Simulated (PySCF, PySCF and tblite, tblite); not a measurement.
# C7H8F2: conformers and averaged spectra, part 2 of 2

PySCF and tblite. Atoms count from 0. Earlier steps stand in the parts before.

## Step 5: Shieldings, conformer 2: PBE0/pcSseg-1

The job: settings as JSON, then the geometry in Å.

```
{"job": {"xc": "PBE0", "basis": "pcSseg-1", "kind": "nmr", "pop": false}, "charge": 0, "multiplicity": 1}
F      2.612954    -0.498763    -1.357944
C      2.284685     0.248937    -0.247394
C      0.806040     0.230549    -0.009742
C      0.093667     1.344427     0.170029
C     -1.325513     1.245011     0.437031
F     -1.927353     2.374920     0.874540
C     -2.018437     0.125351     0.250704
C     -1.319955    -1.082798    -0.296757
C      0.151801    -1.119436     0.117895
H      2.822604    -0.208235     0.593687
H      2.657763     1.261850    -0.424676
H      0.529469     2.330799     0.135411
H     -3.082222     0.087977     0.418979
H     -1.820515    -1.991258     0.039469
H     -1.395586    -1.054644    -1.390346
H      0.689058    -1.850837    -0.487121
H      0.234543    -1.431819     1.166325
```

Log:

```text
coarse grid: 14736 points
cycle   1  E = -470.5020184972  dE =  1.360e+00  |g| = 6.380e-01  |ddm| = 3.823e+00
cycle   2  E = -470.4562204717  dE =  4.580e-02  |g| = 8.526e-01  |ddm| = 1.170e+00
cycle   3  E = -470.5744221268  dE = -1.182e-01  |g| = 8.663e-02  |ddm| = 7.030e-01
cycle   4  E = -470.5757471549  dE = -1.325e-03  |g| = 4.520e-02  |ddm| = 1.289e-01
cycle   5  E = -470.5762350646  dE = -4.879e-04  |g| = 1.191e-02  |ddm| = 5.185e-02
cycle   6  E = -470.5762627338  dE = -2.767e-05  |g| = 4.632e-03  |ddm| = 1.353e-02
cycle   7  E = -470.5762675185  dE = -4.785e-06  |g| = 6.815e-04  |ddm| = 4.663e-03
final grid: 144640 points
cycle   8  E = -470.6440468913  dE = -5.168e-05  |g| = 8.874e-03  |ddm| = 3.948e-02
cycle   9  E = -470.6440354032  dE =  1.149e-05  |g| = 1.208e-02  |ddm| = 1.949e-02
cycle  10  E = -470.6440653360  dE = -2.993e-05  |g| = 1.365e-03  |ddm| = 1.131e-02
cycle  11  E = -470.6440656502  dE = -3.142e-07  |g| = 2.985e-04  |ddm| = 1.402e-03
cycle  12  E = -470.6440656637  dE = -1.348e-08  |g| = 1.499e-04  |ddm| = 3.700e-04
cycle  13  E = -470.6440656688  dE = -5.090e-09  |g| = 3.689e-05  |ddm| = 1.509e-04
cycle  14  E = -470.6440656691  dE = -3.005e-10  |g| = 9.989e-06  |ddm| = 3.934e-05
converged SCF energy = -470.6440656691

GIAO shielding tensors (ppm)
atom      isotropic    diamagn.    paramagn.     s11        s22        s33       span
  0 F      413.660     471.996     -58.337    382.577    402.742    455.660     73.083
  1 C       98.993     238.115    -139.122     67.915     85.851    143.213     75.298
  2 C       38.753     263.191    -224.438    -61.812     28.015    150.056    211.867
  3 C       61.273     253.423    -192.150    -35.790     74.392    145.216    181.006
  4 C       19.082     251.516    -232.434    -79.197     62.913     73.529    152.725
  5 F      291.125     476.100    -184.975    202.590    314.979    355.806    153.216
  6 C       77.918     259.413    -181.495     -8.283     85.617    156.420    164.703
  7 C      161.914     247.520     -85.606    151.245    164.016    170.479     19.234
  8 C      161.840     246.227     -84.388    146.117    164.430    174.972     28.855
  9 H       26.538      27.443      -0.905     22.711     26.593     30.310      7.599
 10 H       26.597      28.141      -1.544     22.409     27.421     29.961      7.552
 11 H       25.607      31.795      -6.188     23.628     24.738     28.455      4.827
 12 H       26.239      29.575      -3.335     23.651     26.915     28.152      4.501
 13 H       29.436      29.576      -0.140     24.811     27.791     35.706     10.895
 14 H       29.139      30.053      -0.914     24.481     27.754     35.183     10.702
 15 H       29.104      30.552      -1.448     24.451     28.854     34.008      9.557
 16 H       29.597      30.317      -0.719     25.206     27.883     35.703     10.496
```

Wall time 27 s (1 thread of Arm Neoverse V1, shared host).

This run: HOMO -6.50 eV, LUMO -1.16 eV; dipole 1.23 D.

## Step 6: Shieldings, conformer 3: PBE0/pcSseg-1

The job: settings as JSON, then the geometry in Å.

```
{"job": {"xc": "PBE0", "basis": "pcSseg-1", "kind": "nmr", "pop": false}, "charge": 0, "multiplicity": 1}
F      2.826330    -0.553137    -1.010154
C      2.292230     0.273587    -0.047219
C      0.795074     0.249010    -0.091019
C      0.056024     1.359169    -0.046544
C     -1.387554     1.253270    -0.060772
F     -2.064330     2.408396    -0.253942
C     -2.031447     0.105404     0.128958
C     -1.244877    -1.141604     0.402156
C      0.136160    -1.095043    -0.252617
H      2.660772    -0.105176     0.915878
H      2.692217     1.275752    -0.228549
H      0.485206     2.347205     0.012054
H     -3.107972     0.063982     0.157662
H     -1.142025    -1.248186     1.489289
H     -1.790964    -2.014288     0.042830
H      0.044224    -1.288346    -1.327540
H      0.773933    -1.877967     0.159619
```

Log:

```text
coarse grid: 14736 points
cycle   1  E = -470.5008380586  dE =  1.362e+00  |g| = 6.373e-01  |ddm| = 3.834e+00
cycle   2  E = -470.4563380685  dE =  4.450e-02  |g| = 8.478e-01  |ddm| = 1.173e+00
cycle   3  E = -470.5731868529  dE = -1.168e-01  |g| = 8.697e-02  |ddm| = 6.986e-01
cycle   4  E = -470.5745245998  dE = -1.338e-03  |g| = 4.497e-02  |ddm| = 1.296e-01
cycle   5  E = -470.5750087733  dE = -4.842e-04  |g| = 1.184e-02  |ddm| = 5.212e-02
cycle   6  E = -470.5750360061  dE = -2.723e-05  |g| = 4.678e-03  |ddm| = 1.353e-02
cycle   7  E = -470.5750408940  dE = -4.888e-06  |g| = 6.820e-04  |ddm| = 4.767e-03
final grid: 144640 points
cycle   8  E = -470.6432260710  dE = -5.407e-05  |g| = 9.255e-03  |ddm| = 4.219e-02
cycle   9  E = -470.6432133166  dE =  1.275e-05  |g| = 1.267e-02  |ddm| = 2.054e-02
cycle  10  E = -470.6432459618  dE = -3.265e-05  |g| = 1.376e-03  |ddm| = 1.197e-02
cycle  11  E = -470.6432462835  dE = -3.217e-07  |g| = 2.946e-04  |ddm| = 1.407e-03
cycle  12  E = -470.6432462963  dE = -1.276e-08  |g| = 1.455e-04  |ddm| = 3.609e-04
cycle  13  E = -470.6432463010  dE = -4.797e-09  |g| = 3.782e-05  |ddm| = 1.508e-04
cycle  14  E = -470.6432463014  dE = -3.232e-10  |g| = 1.020e-05  |ddm| = 4.097e-05
converged SCF energy = -470.6432463014

GIAO shielding tensors (ppm)
atom      isotropic    diamagn.    paramagn.     s11        s22        s33       span
  0 F      424.858     471.616     -46.758    399.353    413.009    462.211     62.858
  1 C       97.857     237.617    -139.761     67.613     85.403    140.554     72.941
  2 C       38.497     264.175    -225.678    -62.429     30.919    147.000    209.429
  3 C       62.611     253.268    -190.657    -34.801     76.266    146.368    181.169
  4 C       18.900     251.461    -232.561    -79.658     62.382     73.974    153.632
  5 F      291.143     476.162    -185.020    203.063    314.519    355.846    152.784
  6 C       79.287     259.395    -180.108     -6.909     88.456    156.314    163.223
  7 C      162.290     247.910     -85.620    150.086    163.161    173.621     23.535
  8 C      160.605     245.153     -84.548    150.367    165.143    166.305     15.938
  9 H       26.282      27.409      -1.126     22.487     26.725     29.636      7.149
 10 H       26.561      28.037      -1.476     22.571     27.387     29.726      7.154
 11 H       25.702      31.851      -6.149     24.110     24.510     28.487      4.376
 12 H       26.317      29.580      -3.263     23.727     26.961     28.263      4.536
 13 H       29.155      30.168      -1.013     24.454     27.791     35.220     10.766
 14 H       29.398      29.625      -0.227     24.866     27.765     35.562     10.696
 15 H       29.148      29.994      -0.846     24.523     28.188     34.732     10.210
 16 H       29.445      30.716      -1.271     24.781     29.248     34.306      9.525
```

Run time: 27 s. Hardware: 1 thread of Arm Neoverse V1, shared host.

This run: HOMO -6.46 eV, LUMO -1.16 eV; dipole 1.68 D.

## Step 7: Averages: properties at PBE0/pcSseg-1

The job: settings as JSON, then the geometry in Å.

```
{"job": {"study": "conf", "smiles": "FCC1=CC(F)=CCC1", "search": {"seed": 8899, "n_embed": 60, "ff_keep": 14, "window": 3.0, "nmax": 10, "temps": [200, 250, 298.15, 350, 400], "t_ref": 298.15, "order": 0.001}, "level": {"nmr": {"xc": "PBE0", "basis": "pcSseg-1"}}, "kind": "conf"}, "charge": 0, "multiplicity": 1}
F     -2.915299     1.276128     0.120981
C     -2.302199     0.054944     0.029039
C     -0.811971     0.170926    -0.053451
C     -0.157288     1.329696     0.034954
C      1.287344     1.334397    -0.055672
F      1.869396     2.542614    -0.224377
C      2.020973     0.229546     0.044084
C      1.336024    -1.082056     0.290672
C     -0.062107    -1.106648    -0.328892
H     -2.600885    -0.515723     0.918777
H     -2.705238    -0.438974    -0.864980
H     -0.662627     2.271990     0.174059
H      3.097588     0.263747     0.016369
H      1.932785    -1.899703    -0.114577
H      1.265234    -1.235819     1.374420
H     -0.621243    -1.965742     0.045113
H      0.022513    -1.217294    -1.416429
```

Log:

```text
conformer  sym    E(xTB)   E(DFT)   G(298.15 K)  weight  dipole/D
    1     C1      0.000    0.000    0.000   0.4714    3.363
    2     C1      0.101    0.123    0.166   0.3561    1.227
    3     C1      0.329    0.641    0.596   0.1725    1.681

mean shielding (ppm) by class
class atoms           200 K      250 K   298.15 K      350 K      400 K
  0 F  0            422.427    422.346    422.323    422.323    422.334
  1 C  1             99.294     99.231     99.186     99.148     99.121
  2 C  2             39.274     39.232     39.204     39.182     39.165
  3 C  3             63.864     63.763     63.698      63.65     63.616
  4 C  4             18.309     18.348     18.373     18.393     18.407
  5 F  5            290.577    290.611    290.633    290.651    290.663
  6 C  6             79.983     79.914     79.871      79.84     79.819
  7 C  7            161.997    162.007    162.015    162.021    162.026
  8 C  8            161.593    161.559    161.533     161.51    161.493
  9 H  9,10           26.49     26.489     26.488     26.487     26.486
 10 H  11            25.488     25.498     25.506     25.512     25.516
 11 H  12            26.332      26.33     26.328     26.327     26.327
 12 H  13,14         29.319     29.317     29.315     29.314     29.313
 13 H  15,16         29.604     29.587     29.575     29.566     29.559
```

The search (ETKDG and KDG, MMFF94s, GFN2-xTB) embedded 60 structures, kept 3 distinct ones after the force field and 3 after xTB; 3 were carried on (window 3.0 kcal/mol at the search's own energies). Energies: PBE0/pcSseg-1 with D3(BJ).

Conformer by conformer (298 K):

```
no.  group  mirror pair  ΔE xTB  ΔE DFT    ΔG  weight (%)  μ (D)  F0–C1–C2–C8 (°)     A, B, C (GHz)
  1     C1          yes    0.00    0.00  0.00        47.1   3.36             -173  2.51, 1.17, 0.82
  2     C1          yes    0.10    0.12  0.17        35.6   1.23               55  3.10, 1.03, 0.81
  3     C1          yes    0.33    0.64  0.60        17.3   1.68               43  3.07, 1.03, 0.81
```

Energies in kcal/mol. ΔG holds xTB vibrations and rotation, symmetry numbers and mirror pairs.

Weights (%) by temperature:

```
no.  200 K  250 K  298 K  350 K  400 K
  1   52.4   49.2   47.1   45.5   44.3
  2   36.1   36.0   35.6   35.2   34.7
  3   11.5   14.8   17.3   19.3   20.9
```

How the weights hang on the way they are made:

```csv
scheme,1,2,3,mean μ (D)
DFT free energy,47,36,17,2.31
"DFT energy, symmetry counted",46,38,16,2.29
DFT energy alone,46,38,16,2.29
"xTB energy, symmetry counted",41,35,24,2.22
xTB free energy,42,33,26,2.23
lowest conformer only,100,0,0,3.36
equal weights,33,33,33,2.09
conformers found from three starts alone,0,67,33,1.38
```

Shifts against references run at the same level ($^{13}$C TMS 186.9, $^{1}$H TMS 31.72, $^{19}$F CFCl3 170.9 ppm of shielding), by class of atoms, at 298 K:

```csv
atoms,environment,no. 1,no. 2,no. 3,average
C4,fully substituted alkene carbon,169.3,167.8,168.0,168.6
C2,fully substituted alkene carbon,147.1,148.2,148.4,147.7
C3,alkene CH,121.0,125.7,124.3,123.2
C6,alkene CH,105.4,109.0,107.6,107.1
C1,allylic sp3 CH2 bonded to F,87.1,87.9,89.1,87.7
C8,allylic sp3 CH2,25.3,25.1,26.3,25.4
C7,allylic sp3 CH2,24.9,25.0,24.6,24.9
H11,hydrogen on an alkene CH,6.36,6.11,6.01,6.21
H12,hydrogen on an alkene CH,5.32,5.48,5.40,5.39
"H9, H10",hydrogen on an allylic sp3 CH2 bonded to F,5.26,5.15,5.29,5.23
"H13, H14",hydrogen on an allylic sp3 CH2,2.37,2.43,2.44,2.40
"H15, H16",hydrogen on an allylic sp3 CH2,1.87,2.37,2.42,2.14
F5,vinylic fluorine,-119.1,-120.2,-120.2,-119.7
F0,fluorine on an sp3 carbon,-257.0,-242.7,-253.9,-251.4
```

Effective distances for nuclear Overhauser effects, ⟨r⁻⁶⟩^(−1/6) over all pairs of two classes (Å): H13···H15 2.54; H12···H13 2.57; H9···H11 2.92; H9···H15 2.98; H12···H15 3.95.

## Step 8: What came out

What follows sums up all 2 parts.

```
                                quantity                                                value
                              conformers  3; the first in weight is no. 1 (C1), 47 % at 298 K
                 root-mean-square dipole                                               2.52 D
averaged $^{13}$C shifts (PBE0/pcSseg-1)     168.6, 147.7, 123.2, 107.1, 87.7, 25.4, 24.9 ppm
 averaged $^{1}$H shifts (PBE0/pcSseg-1)                     6.21, 5.39, 5.23, 2.40, 2.14 ppm
averaged $^{19}$F shifts (PBE0/pcSseg-1)                                   -119.7, -251.4 ppm
```

**Reading.** Conformer 1 leads with 47 % at 298 K, and its share goes from 52 % at 200 K to 44 % at 400 K. Among conformers over 5 %, H15, H16 differ by 0.55 ppm, while the average moves by 0.04 ppm from 200 to 400 K.
